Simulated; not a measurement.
# Sn3W: what a guessed cell relaxes into, part 2 of 4

Where does this trial cell of Sn3W go when cell and atoms are let free?

DFT PBE, scalar-relativistic, plane waves, PAW. Earlier steps stand in the parts before.

## Step 3: Rough relaxation on the coarse mesh

The input, input.yaml:

```yaml
crystal:
  lattice:
    - [3.14370309, 1.81501783, 5.87879159]
    - [-3.14370309, 1.81501783, 5.87879159]
    - [0.0, -3.63003566, 5.87879159]
  atoms:
    - { symbol: Sn, position: [0.25, 0.917, 0.583] }
    - { symbol: Sn, position: [0.917, 0.583, 0.25] }
    - { symbol: Sn, position: [0.583, 0.25, 0.917] }
    - { symbol: Sn, position: [0.75, 0.083, 0.417] }
    - { symbol: Sn, position: [0.083, 0.417, 0.75] }
    - { symbol: Sn, position: [0.417, 0.75, 0.083] }
    - { symbol: W, position: [0.5, 0.5, 0.5] }
    - { symbol: W, position: [0.0, 0.0, 0.0] }
basis:
  ecutwfc: 420
kpoints:
  mp_grid: { grid: [3, 3, 3] }
hamiltonian:
  xc: pbe
scf:
  occupations: { method: gaussian, width: 0.1 }
  lower_state_search: "off"
output:
  forces: true
  stress: true
  eigenvalues: true
relax:
  adjacent_minimum: "off"
  f_tol: 0.04
  max_steps: 70
  cell: { stress_tol: 0.4 }
```

The run is started by

```
$ dft run input.yaml --threads 1 --pin off --max-ram 2560MiB --backend cpu --events-out ev --progress --plain --runs-dir out
```

What it wrote:

```text
Warning: RAYON_NUM_THREADS=1 ignored (pool sized by the plan → 1); use --threads N
Engine: dft, x86_64-unknown-linux-gnu
Pseudopotentials: kind: paw
Pseudopotential: Sn, paw, valence charge 14, recommended cutoff 420 eV (normal), Sn.paw
Pseudopotential: W, paw, valence charge 14, recommended cutoff 420 eV (normal), W.paw
Functional definition: PBE
  parameter kappa = 0.804
  parameter beta = 0.06672455060314922
  exchange = pbe_x(kappa = kappa, mu = beta*pi^2/3)
  correlation = pbe_c(beta = beta)
Crystal: 8 atoms, lattice volume = 201.262 Å³
Basis set: ecut = 420 eV, 3961 PW (Γ), exchange–correlation on 96×96×96 points (8 copies of the dense FFT grid, shifted against one another)
Bands: 68, of which v1, the nominal top of the filled ones, is band 56 counted from 1 (55 counted from 0)
Symmetry: 12 space group operations
Space group: R-3c (ITA 167), of the structure as read, at distance tolerance 5.9e-5 Å
k-points: 6 of 27
Non-local potential: Sn, projectors of the file, l = 0: 2, l = 1: 2, l = 2: 2, l = 3: 2
Non-local potential: W, projectors of the file, l = 0: 3, l = 1: 2, l = 2: 2, l = 3: 1
PAW form: soft (Blöchl's): semilocal exchange-correlation on the pseudo side does not see the compensation charge
PAW one-centre angular grid: Sn, 590 points (default); XC on 64 Gauss nodes
PAW one-centre angular grid: W, 590 points (default); XC on 64 Gauss nodes
Initial density: superposition of atomic densities (neutral atoms: chi_scale 0, normalization atom), corrected by the library's trained network
Initial wavefunctions: pseudopotential atomic-orbital guess
Functional: x = pbe(κ = 0.804, μ = 0.2195149727645171), c = pbe(β = 0.06672455060314922)
SCF iter   1: F=—  HF=-56907.903776 eV  |F-HF|=—  |Δ(HF+E_count)|=         —  Δρ=7.99e-3  dr2=2.36e-1  ethr=1.77e-3  ⟨swp⟩=6.5  Hψ=1589  notcnv=0  defer=1
preconditioner: auto → Resta (q_TF=auto, 2.474 Å⁻¹)  ε∞=3.3  [insulator: Δε(μ)=0.126 eV  Ē_g=17.036 eV  σ=0.100 eV  W_gap=0.60  n_scr=58 (ndim 8)  ℏωp=25.6 eV  f_vac=0.000  D(μ)=6.57/eV (n_scr^D=58)  ε∞_Penn≈3.3]
SCF iter   2: F=—  HF=-56907.881388 eV  |F-HF|=—  |Δ(HF+E_count)|=   2.24e-2  Δρ=3.55e-3  dr2=3.98e-2  ethr=2.11e-4  ⟨swp⟩=1.0  Hψ=474  notcnv=0  defer=1
preconditioner: auto → Kerker (q_TF=auto, 2.474 Å⁻¹)  [metal: Δε(μ)=0.073 eV  Ē_g=17.056 eV  σ=0.100 eV  W_gap=0.37  n_scr=58 (ndim 8)  ℏωp=25.6 eV  f_vac=0.000  D(μ)=7.73/eV (n_scr^D=58)]
SCF iter   3: F=—  HF=-56907.877979 eV  |F-HF|=—  |Δ(HF+E_count)|=   3.41e-3  Δρ=6.06e-4  dr2=1.23e-3  ethr=3.55e-5  ⟨swp⟩=2.0  Hψ=454  notcnv=0  defer=1
SCF iter   4: F=—  HF=-56907.878041 eV  |F-HF|=—  |Δ(HF+E_count)|=   6.15e-5  Δρ=3.25e-4  dr2=4.47e-4  ethr=1.09e-6  ⟨swp⟩=2.0  Hψ=503  notcnv=0  defer=1
SCF iter   5: F=—  HF=-56907.878003 eV  |F-HF|=—  |Δ(HF+E_count)|=   3.83e-5  Δρ=6.12e-5  dr2=1.07e-5  ethr=3.99e-7  ⟨swp⟩=2.0  Hψ=427  notcnv=0  defer=1
SCF iter   6: F=—  HF=-56907.878021 eV  |F-HF|=—  |Δ(HF+E_count)|=   1.88e-5  Δρ=1.36e-5  dr2=5.23e-7  ethr=9.52e-9  ⟨swp⟩=2.0  Hψ=504  notcnv=0  defer=1
SCF iter   7: F=—  HF=-56907.878021 eV  |F-HF|=—  |Δ(HF+E_count)|=   4.28e-8  Δρ=5.12e-6  dr2=1.18e-7  ethr=8.93e-11  ⟨swp⟩=10.7  Hψ=1900  notcnv=0
SCF iter   8: F=-56907.878021 eV  HF=-56907.878021 eV  |F-HF|=2.46e-9  |Δ(HF+E_count)|=   1.89e-8  Δρ=1.48e-6  dr2=6.93e-9  ethr=8.93e-11  ⟨swp⟩=4.0  Hψ=1173  notcnv=0
SCF 1 converged in 8 iterations: F = -56907.878021 eV  dr2 = 6.93e-9
relax step   1: F+E_penalty+E_count = -56907.87802142 eV  Δ(F+E_penalty+E_count) = +0.000e0 eV  max|allowed force component| = 7.658e-1 eV/Å  Δτ_max = 0.0000 Å  P = +13.839 GPa  Ω = 201.262 Å³  (8 SCF iters, dr2 threshold 1.00e-7 eV, accepted)
Crystal: 8 atoms, lattice volume = 221.768 Å³
Basis set: ecut = 420 eV, 4293 PW (Γ), exchange–correlation on 96×96×96 points (8 copies of the dense FFT grid, shifted against one another)
Initial density: handed on by an earlier stage of this run
Initial wavefunctions: those handed on with the density
iter 1 solved again at ethr=2.40e-3 eV; its pass at ethr=3.10e-3 eV (dr2=2.69e0 eV) is discarded
SCF iter   1: F=—  HF=-56909.398554 eV  |F-HF|=—  |Δ(HF+E_count)|=         —  Δρ=1.86e-2  dr2=2.69e0  ethr=2.40e-3  ⟨swp⟩=1.0  Hψ=2267  notcnv=0
preconditioner: auto → Kerker (q_TF=auto, 2.435 Å⁻¹)  [metal: Δε(μ)=0.016 eV  Ē_g=16.835 eV  σ=0.100 eV  W_gap=0.09  n_scr=58 (ndim 8)  ℏωp=24.4 eV  f_vac=0.001  D(μ)=8.32/eV (n_scr^D=58)]
SCF iter   2: F=—  HF=-56909.162407 eV  |F-HF|=—  |Δ(HF+E_count)|=   2.36e-1  Δρ=8.96e-3  dr2=6.61e-1  ethr=2.40e-3  ⟨swp⟩=1.2  Hψ=410  notcnv=0
SCF iter   3: F=—  HF=-56909.090288 eV  |F-HF|=—  |Δ(HF+E_count)|=   7.21e-2  Δρ=1.61e-3  dr2=3.37e-3  ethr=5.91e-4  ⟨swp⟩=2.0  Hψ=517  notcnv=0
SCF iter   4: F=—  HF=-56909.091723 eV  |F-HF|=—  |Δ(HF+E_count)|=   1.44e-3  Δρ=3.44e-4  dr2=5.43e-4  ethr=3.01e-6  ⟨swp⟩=2.7  Hψ=797  notcnv=0
SCF iter   5: F=—  HF=-56909.091784 eV  |F-HF|=—  |Δ(HF+E_count)|=   6.08e-5  Δρ=1.60e-4  dr2=1.18e-4  ethr=4.85e-7  ⟨swp⟩=2.8  Hψ=701  notcnv=0
SCF iter   6: F=—  HF=-56909.091821 eV  |F-HF|=—  |Δ(HF+E_count)|=   3.63e-5  Δρ=7.31e-5  dr2=2.41e-5  ethr=1.06e-7  ⟨swp⟩=2.0  Hψ=501  notcnv=0
SCF iter   7: F=-56909.091821 eV  HF=-56909.091822 eV  |F-HF|=7.92e-9  |Δ(HF+E_count)|=   9.19e-7  Δρ=1.26e-5  dr2=5.01e-7  ethr=7.14e-10  ⟨swp⟩=8.5  Hψ=2005  notcnv=0
SCF 2 converged in 7 iterations: F = -56909.091821 eV  dr2 = 5.01e-7
relax step   2: F+E_penalty+E_count = -56909.09182150 eV  Δ(F+E_penalty+E_count) = -1.214e0 eV  max|allowed force component| = 2.741e-2 eV/Å  Δτ_max = 0.0368 Å  P = +2.728 GPa  Ω = 221.768 Å³  energy of the carried Pulay correction = -7.345e-3 eV  (7 SCF iters, dr2 threshold 8.00e-7 eV, accepted)
Crystal: 8 atoms, lattice volume = 228.491 Å³
Basis set: ecut = 420 eV, 4473 PW (Γ), exchange–correlation on 96×96×96 points (8 copies of the dense FFT grid, shifted against one another)
iter 1 solved again at ethr=2.12e-5 eV; its pass at ethr=3.10e-3 eV (dr2=2.37e-2 eV) is discarded
SCF iter   1: F=—  HF=-56909.536765 eV  |F-HF|=—  |Δ(HF+E_count)|=         —  Δρ=3.22e-3  dr2=2.33e-2  ethr=2.12e-5  ⟨swp⟩=1.0  Hψ=2271  notcnv=0
preconditioner: auto → Kerker (q_TF=auto, 2.423 Å⁻¹)  [metal: Δε(μ)=0.045 eV  Ē_g=16.682 eV  σ=0.100 eV  W_gap=0.25  n_scr=58 (ndim 8)  ℏωp=24.1 eV  f_vac=0.002  D(μ)=8.00/eV (n_scr^D=58)]
SCF iter   2: F=—  HF=-56909.534842 eV  |F-HF|=—  |Δ(HF+E_count)|=   1.92e-3  Δρ=1.95e-3  dr2=8.90e-3  ethr=2.08e-5  ⟨swp⟩=1.0  Hψ=408  notcnv=0
SCF iter   3: F=—  HF=-56909.534156 eV  |F-HF|=—  |Δ(HF+E_count)|=   6.86e-4  Δρ=2.93e-4  dr2=3.04e-4  ethr=7.95e-6  ⟨swp⟩=2.0  Hψ=454  notcnv=0
SCF iter   4: F=—  HF=-56909.534217 eV  |F-HF|=—  |Δ(HF+E_count)|=   6.14e-5  Δρ=9.27e-5  dr2=2.45e-5  ethr=2.72e-7  ⟨swp⟩=2.0  Hψ=514  notcnv=0
SCF iter   5: F=—  HF=-56909.534223 eV  |F-HF|=—  |Δ(HF+E_count)|=   5.87e-6  Δρ=3.43e-5  dr2=3.07e-6  ethr=2.19e-8  ⟨swp⟩=2.0  Hψ=691  notcnv=0
SCF iter   6: F=-56909.534225 eV  HF=-56909.534225 eV  |F-HF|=1.00e-7  |Δ(HF+E_count)|=   1.50e-6  Δρ=6.57e-6  dr2=1.27e-7  ethr=7.14e-10  ⟨swp⟩=7.2  Hψ=1655  notcnv=0
SCF 3 converged in 6 iterations: F = -56909.534225 eV  dr2 = 1.27e-7
relax step   3: F+E_penalty+E_count = -56909.53422493 eV  Δ(F+E_penalty+E_count) = -4.424e-1 eV  max|allowed force component| = 2.048e-1 eV/Å  Δτ_max = 0.0334 Å  P = +1.059 GPa  Ω = 228.491 Å³  energy of the carried Pulay correction = -9.601e-3 eV  (6 SCF iters, dr2 threshold 8.00e-7 eV, accepted)
[... from here on, the SCF cycles and remarks between the steps are left out ...]
relax step   4: F+E_penalty+E_count = -56909.92828066 eV  Δ(F+E_penalty+E_count) = -3.941e-1 eV  max|allowed force component| = 2.133e-1 eV/Å  Δτ_max = 0.0616 Å  P = +0.386 GPa  Ω = 233.347 Å³  energy of the carried Pulay correction = -1.119e-2 eV  (6 SCF iters, dr2 threshold 8.00e-7 eV, accepted)
relax step   5: F+E_penalty+E_count = -56910.15535324 eV  Δ(F+E_penalty+E_count) = -2.271e-1 eV  max|allowed force component| = 1.232e-1 eV/Å  Δτ_max = 0.0919 Å  P = +0.010 GPa  Ω = 238.442 Å³  energy of the carried Pulay correction = -1.282e-2 eV  (6 SCF iters, dr2 threshold 8.00e-7 eV, accepted)
relax step   6: F+E_penalty+E_count = -56910.22350171 eV  Δ(F+E_penalty+E_count) = -6.815e-2 eV  max|allowed force component| = 1.760e-1 eV/Å  Δτ_max = 0.1137 Å  P = -0.505 GPa  Ω = 248.243 Å³  energy of the carried Pulay correction = -1.584e-2 eV  (7 SCF iters, dr2 threshold 8.00e-7 eV, accepted)
relax step   7: F+E_penalty+E_count = -56910.45067670 eV  Δ(F+E_penalty+E_count) = -2.272e-1 eV  max|allowed force component| = 2.553e-1 eV/Å  Δτ_max = 0.1537 Å  P = -0.743 GPa  Ω = 261.831 Å³  energy of the carried Pulay correction = -1.983e-2 eV  (7 SCF iters, dr2 threshold 8.00e-7 eV, accepted)
relax step   8: F+E_penalty+E_count = -56910.81815303 eV  Δ(F+E_penalty+E_count) = -3.675e-1 eV  max|allowed force component| = 2.370e-1 eV/Å  Δτ_max = 0.1950 Å  P = -0.843 GPa  Ω = 277.435 Å³  energy of the carried Pulay correction = -2.414e-2 eV  (7 SCF iters, dr2 threshold 8.00e-7 eV, accepted)
relax step   9: F+E_penalty+E_count = -56911.20376306 eV  Δ(F+E_penalty+E_count) = -3.856e-1 eV  max|allowed force component| = 1.899e-1 eV/Å  Δτ_max = 0.1921 Å  P = -0.949 GPa  Ω = 290.025 Å³  energy of the carried Pulay correction = -2.742e-2 eV  (7 SCF iters, dr2 threshold 8.00e-7 eV, accepted)
relax step  10: F+E_penalty+E_count = -56911.45276545 eV  Δ(F+E_penalty+E_count) = -2.490e-1 eV  max|allowed force component| = 6.238e-2 eV/Å  Δτ_max = 0.1761 Å  P = -0.356 GPa  Ω = 292.825 Å³  energy of the carried Pulay correction = -2.813e-2 eV  (7 SCF iters, dr2 threshold 8.00e-7 eV, accepted)
relax step  11: F+E_penalty+E_count = -56911.48412746 eV  Δ(F+E_penalty+E_count) = -3.136e-2 eV  max|allowed force component| = 3.564e-3 eV/Å  Δτ_max = 0.0731 Å  P = +0.209 GPa  Ω = 290.750 Å³  energy of the carried Pulay correction = -2.761e-2 eV  (7 SCF iters, dr2 threshold 8.00e-7 eV, accepted)
relax step  12: F+E_penalty+E_count = -56911.46176566 eV  Δ(F+E_penalty+E_count) = +2.236e-2 eV  max|allowed force component| = 4.043e-2 eV/Å  Δτ_max = 0.0336 Å  P = -1.148 GPa  Ω = 296.879 Å³  energy of the carried Pulay correction = -2.914e-2 eV  (8 SCF iters, rejected (line search))
relax step  13: F+E_penalty+E_count = -56911.48652705 eV  Δ(F+E_penalty+E_count) = -2.400e-3 eV  max|allowed force component| = 1.423e-3 eV/Å  Δτ_max = 0.0022 Å  P = +0.022 GPa  Ω = 291.628 Å³  energy of the carried Pulay correction = -2.783e-2 eV  (8 SCF iters, accepted)
relax step  14: F+E_penalty+E_count = -56911.58249287 eV  Δ(F+E_penalty+E_count) = -9.597e-2 eV  max|allowed force component| = 1.442e-3 eV/Å  Δτ_max = 0.0000 Å  P = +0.532 GPa  Ω = 291.628 Å³  stress off target by 6.90e-1 GPa  SCF on the basis re-selected at this cell (its energy is not comparable with the rows above)  (6 SCF iters)
relax step  15: F+E_penalty+E_count = -56911.59776184 eV  Δ(F+E_penalty+E_count) = -1.527e-2 eV  max|allowed force component| = 4.926e-5 eV/Å  Δτ_max = 0.0014 Å  P = +0.094 GPa  Ω = 294.028 Å³  energy of the carried Pulay correction = -4.949e-4 eV  (6 SCF iters, dr2 threshold 8.00e-7 eV, accepted)
iter 1 solved again at ethr=6.56e-7 eV; its pass at ethr=3.10e-3 eV (dr2=7.35e-4 eV) is discarded
SCF iter   1: F=—  HF=-56911.597922 eV  |F-HF|=—  |Δ(HF+E_count)|=         —  Δρ=4.99e-5  dr2=4.87e-7  ethr=6.56e-7  ⟨swp⟩=3.0  Hψ=2512  notcnv=0
eigensolver tolerance schedule: the retry pair's looser diagonalisation over-reported the residual by 1508.86 of it (diagonalisation noise at 0.47 of the residual, at the tolerance the schedule requests for it); recorded, not acted on — ethr = c·dr2/N_el stays at c = 1.0e-1
preconditioner: auto → Resta (q_TF=auto, 2.323 Å⁻¹)  ε∞=2.6  [insulator: Δε(μ)=0.874 eV  Ē_g=16.910 eV  σ=0.100 eV  W_gap=1.00  n_scr=58 (ndim 8)  ℏωp=21.2 eV  f_vac=0.194  D(μ)=0.00/eV (n_scr^D=0)  ε∞_Penn≈2.6]
SCF iter   2: F=—  HF=-56911.598185 eV  |F-HF|=—  |Δ(HF+E_count)|=   2.63e-4  Δρ=2.52e-5  dr2=1.31e-7  ethr=4.35e-10  ⟨swp⟩=2.8  Hψ=750  notcnv=0
SCF iter   3: F=—  HF=-56911.598298 eV  |F-HF|=—  |Δ(HF+E_count)|=   1.14e-4  Δρ=3.73e-6  dr2=7.10e-8  ethr=1.17e-10  ⟨swp⟩=2.8  Hψ=848  notcnv=0
SCF iter   4: F=—  HF=-56911.598299 eV  |F-HF|=—  |Δ(HF+E_count)|=   7.79e-7  Δρ=1.18e-6  dr2=1.18e-8  ethr=6.34e-11  ⟨swp⟩=2.0  Hψ=507  notcnv=0
SCF iter   5: F=-56911.598299 eV  HF=-56911.598299 eV  |F-HF|=2.81e-8  |Δ(HF+E_count)|=   1.76e-8  Δρ=5.36e-7  dr2=1.28e-9  ethr=4.57e-12  ⟨swp⟩=6.0  Hψ=1371  notcnv=0
SCF 16 converged in 5 iterations: F = -56911.598299 eV  dr2 = 1.28e-9
relax step  16: F+E_penalty+E_count = -56911.59829890 eV  Δ(F+E_penalty+E_count) = -5.371e-4 eV  max|allowed force component| = 4.391e-5 eV/Å  Δτ_max = 0.0000 Å  P = +0.093 GPa  Ω = 294.028 Å³  stress off target by 1.66e-1 GPa  SCF on the basis re-selected at this cell (its energy is not comparable with the rows above)  (5 SCF iters)
basis re-selected at this cell: Δ(F+E_penalty+E_count) = -5.371e-4 eV, ΔP = -0.001 GPa vs the last step (what re-selecting the basis moved, of the pressure what is left beyond the Pulay correction that the steps carried, after the strain that the cell walked since its last selection, with what the two solves' SCF thresholds leave and, on support functions, any second-order correction that the steps lacked; it is no measure of the basis error at this ecutwfc). This SCF's stress stands 1.66e-1 GPa from its target on what of the cell is left free (relax.cell.stress_tol is 4.00e-1 GPa) and its largest allowed force component is 4.39e-5 eV/Å (relax.f_tol is 4.00e-2 eV/Å): within both
SCF converged after 5 iterations
Free energy (F): -56911.598299 eV
Harris-Foulkes:  -56911.598299 eV  (|F-HF|=2.81e-8)
Internal energy: -56911.598299 eV  (E = F + TS)
E sigma→0 (E₀):  -56911.598299 eV
Fermi energy:    7.275046 eV
--- Per-component energies (eV) ---
  E_band       = -1366.838370
  E_kinetic    = 2016.095985
  E_local      = -11682.811868  (includes V_loc(G=0)·N_el)
  E_nonlocal   = -189.902521
  E_hartree    = 5961.137348
  E_xc         = -2823.204825
  E_vxc        = -1045.720191  (∫ρ·V_xc dr)
  E_paw        = -41946.354088  (= ΣΔE_a)
  E_vpaw       = -2386.776337  (= ΣTr[D̂ρ^β])
  E_aug_tail   = -0.000130  (compensation charges beyond the density's cutoff)
  E_ewald      = -8246.558199
  E_smearing   = -0.000000  (= −TS)
  E_closure    = 0.000000  (closes the sum)
  Σ components = -56911.598299   (vs F -56911.598299, Δ=0.00e0)
--- Forces (eV/Å), atoms counted from 1 ---
  atom   1  Sn    -0.00002196     0.00003803    -0.00000000
  atom   2  Sn     0.00004391    -0.00000000    -0.00000000
  atom   3  Sn    -0.00002196    -0.00003803     0.00000000
  atom   4  Sn     0.00002196    -0.00003803     0.00000000
  atom   5  Sn    -0.00004391     0.00000000     0.00000000
  atom   6  Sn     0.00002196     0.00003803    -0.00000000
  atom   7  W      0.00000000    -0.00000000     0.00000000
  atom   8  W      0.00000000    -0.00000000    -0.00000000
  max |Σ_I F_I| component: 6.78e-21 eV/Å
--- Stress (GPa, compression-positive) ---
        0.166483      -0.000000       0.000000
       -0.000000       0.166483      -0.000000
        0.000000      -0.000000      -0.054576
  P = ⅓ Tr σ = 0.0928 GPa (0.928 kbar)
--- Band table (eV; the first three rows and the last of 6) ---
  k-point 0: bands = ["-66.2161", "-66.2157", "-30.5712", "-30.5595", "-30.5501", "-30.5501", "-30.5390", "-30.5390", "-14.3990", "-14.3990", "-14.3982", "-14.3884", "-14.3884", "-14.3836", "-14.3830", "-14.3806", "-14.3806", "-14.3722", "-14.3722", "-14.3545", "-14.2824", "-14.2550", "-14.2550", "-14.2491", "-14.2459", "-14.2459", "-14.2125", "-14.2058", "-14.2058", "-14.1929", "-14.1918", "-14.1918", "-14.1831", "-14.1831", "-14.1779", "-14.1504", "-14.1504", "-14.1488", "-2.2320", "0.3824", "0.5325", "0.5325", "0.6640", "0.6640", "1.9630", "3.9345", "4.0118", "4.0118", "4.8404", "4.8404", "4.9318", "5.0444", "5.0444", "6.7993", "6.8317", "6.8317", "8.7192", "8.7192", "8.9434", "9.0648", "9.1146", "9.1146", "9.2925", "9.6186", "9.6186", "9.8508", "10.2529", "10.4658"]
  k-point 1: bands = ["-66.2160", "-66.2158", "-30.5683", "-30.5624", "-30.5473", "-30.5473", "-30.5418", "-30.5418", "-14.3956", "-14.3943", "-14.3936", "-14.3904", "-14.3868", "-14.3851", "-14.3802", "-14.3786", "-14.3783", "-14.3748", "-14.3741", "-14.3621", "-14.2613", "-14.2413", "-14.2406", "-14.2353", "-14.2340", "-14.2315", "-14.2221", "-14.2158", "-14.2133", "-14.2095", "-14.2042", "-14.2013", "-14.1852", "-14.1815", "-14.1750", "-14.1631", "-14.1607", "-14.1592", "-1.8379", "-0.7106", "0.4090", "0.5089", "0.5378", "0.5745", "3.2345", "4.3273", "4.4297", "4.5184", "4.6928", "5.0356", "5.1093", "5.1458", "5.1508", "6.0424", "6.1025", "6.4179", "8.8757", "8.8923", "8.9524", "8.9989", "9.0210", "9.0438", "9.0856", "9.1959", "9.2389", "10.0749", "10.1123", "10.4450"]
  k-point 2: bands = ["-66.2160", "-66.2158", "-30.5688", "-30.5632", "-30.5499", "-30.5442", "-30.5436", "-30.5392", "-14.3984", "-14.3926", "-14.3894", "-14.3875", "-14.3851", "-14.3825", "-14.3825", "-14.3805", "-14.3803", "-14.3777", "-14.3721", "-14.3635", "-14.2738", "-14.2548", "-14.2478", "-14.2476", "-14.2225", "-14.2204", "-14.2139", "-14.2076", "-14.2029", "-14.2007", "-14.1960", "-14.1945", "-14.1892", "-14.1867", "-14.1834", "-14.1732", "-14.1718", "-14.1499", "-1.7872", "-0.5302", "0.2478", "0.2570", "0.3551", "0.7181", "3.2869", "3.8953", "4.3765", "4.8293", "4.9538", "5.0087", "5.2184", "5.2750", "5.9614", "6.0199", "6.0840", "6.8369", "7.7106", "7.8928", "8.3042", "8.3347", "8.9174", "9.5308", "9.6906", "9.8328", "9.9075", "10.2539", "10.2916", "10.3291"]
  k-point 5: bands = ["-66.2159", "-66.2159", "-30.5661", "-30.5659", "-30.5472", "-30.5464", "-30.5420", "-30.5414", "-14.3954", "-14.3919", "-14.3899", "-14.3886", "-14.3876", "-14.3849", "-14.3810", "-14.3781", "-14.3760", "-14.3741", "-14.3724", "-14.3709", "-14.2647", "-14.2550", "-14.2406", "-14.2351", "-14.2257", "-14.2186", "-14.2185", "-14.2121", "-14.2057", "-14.2036", "-14.1955", "-14.1950", "-14.1933", "-14.1919", "-14.1793", "-14.1761", "-14.1686", "-14.1594", "-1.2976", "-1.2706", "0.1275", "0.3733", "0.4635", "0.6661", "3.8111", "3.9676", "4.5662", "4.8961", "4.9238", "4.9719", "5.0684", "5.3569", "5.6586", "5.7729", "6.3442", "6.7927", "7.8815", "7.9530", "8.0333", "8.3740", "8.8634", "9.1008", "9.2520", "10.0615", "10.1011", "10.1659", "10.1792", "10.2525"]
--- Relaxed structure (14 steps of the walk, 13 accepted, 2 SCFs on fresh bases) ---
  F+E_penalty+E_count = -56911.59829890 eV   max|allowed force component| = 4.391e-5 eV/Å   (the final SCF, on the basis selected at the relaxed cell)
  cell:  # Å, volume = 294.0277 Å³
    - [3.7052119691231504, 2.139205127777874, 6.182605988995702]
    - [-3.7052119691231504, 2.139205127777874, 6.182605988995702]
    - [5.0102438028386124e-17, -4.278410255555748, 6.182605988995702]
  atoms:
    - { symbol: Sn, position: [0.25, 0.7499935708447042, 0.7500064291552959] }
    - { symbol: Sn, position: [0.7499935708447042, 0.7500064291552959, 0.25] }
    - { symbol: Sn, position: [0.750006429155296, 0.25, 0.7499935708447041] }
    - { symbol: Sn, position: [0.7500000000000002, 0.25000642915529603, 0.24999357084470417] }
    - { symbol: Sn, position: [0.25000642915529603, 0.24999357084470408, 0.7500000000000001] }
    - { symbol: Sn, position: [0.2499935708447041, 0.7500000000000001, 0.250006429155296] }
    - { symbol: W, position: [0.5000000000000001, 0.5000000000000001, 0.5000000000000001] }
    - { symbol: W, position: [-8.063721268090634e-19, 1.1249591675839679e-18, -3.1858704077490394e-19] }
```

Run time: 3.7 min. Hardware: 1 thread of Intel Xeon at 2.50GHz (Skylake/Cascade Lake), shared host; peak memory 0.6 GiB.

Relaxation path:

```
step  E - E(step 1) (eV/cell)  largest force component (eV/Å)  pressure (GPa)  volume (Å³)
   1                   0.0000                          0.7658           13.84       201.26
   2                  -1.2138                          0.0274            2.73       221.77
   3                  -1.6562                          0.2048            1.06       228.49
   4                  -2.0503                          0.2133            0.39       233.35
   5                  -2.2773                          0.1232            0.01       238.44
   6                  -2.3455                          0.1760           -0.51       248.24
   7                  -2.5727                          0.2553           -0.74       261.83
   8                  -2.9401                          0.2370           -0.84       277.43
   9                  -3.3257                          0.1899           -0.95       290.02
  10                  -3.5747                          0.0624           -0.36       292.82
  11                  -3.6061                          0.0036            0.21       290.75
  12                  -3.5837                          0.0404           -1.15       296.88
  13                  -3.6085                          0.0014            0.02       291.63
  14                  -3.7045                          0.0014            0.53       291.63
  15                  -3.7197                          0.0000            0.09       294.03
  16                  -3.7203                          0.0000            0.09       294.03
```

Step 1 is the start. Steps 14, 16 each repeat the geometry before them on a plane-wave basis chosen anew, so the energy can jump there without any move. Step 12 was tried and not accepted.

Lengths and angles in the start's conventional setting:

|  | before | after | change |
| --- | --- | --- | --- |
| a (Å) | 6.287 | 7.410 | +17.9 % |
| b (Å) | 6.287 | 7.410 | +17.9 % |
| c (Å) | 17.636 | 18.548 | +5.2 % |
| volume (Å³/atom) | 25.16 | 36.75 | +46.1 % |
| shortest distance (Å) | 2.561 | 2.639 | +3.1 % |
| space group (0.01 Å) | R-3c | R-3m | changed |

[end of part 2 of 4]
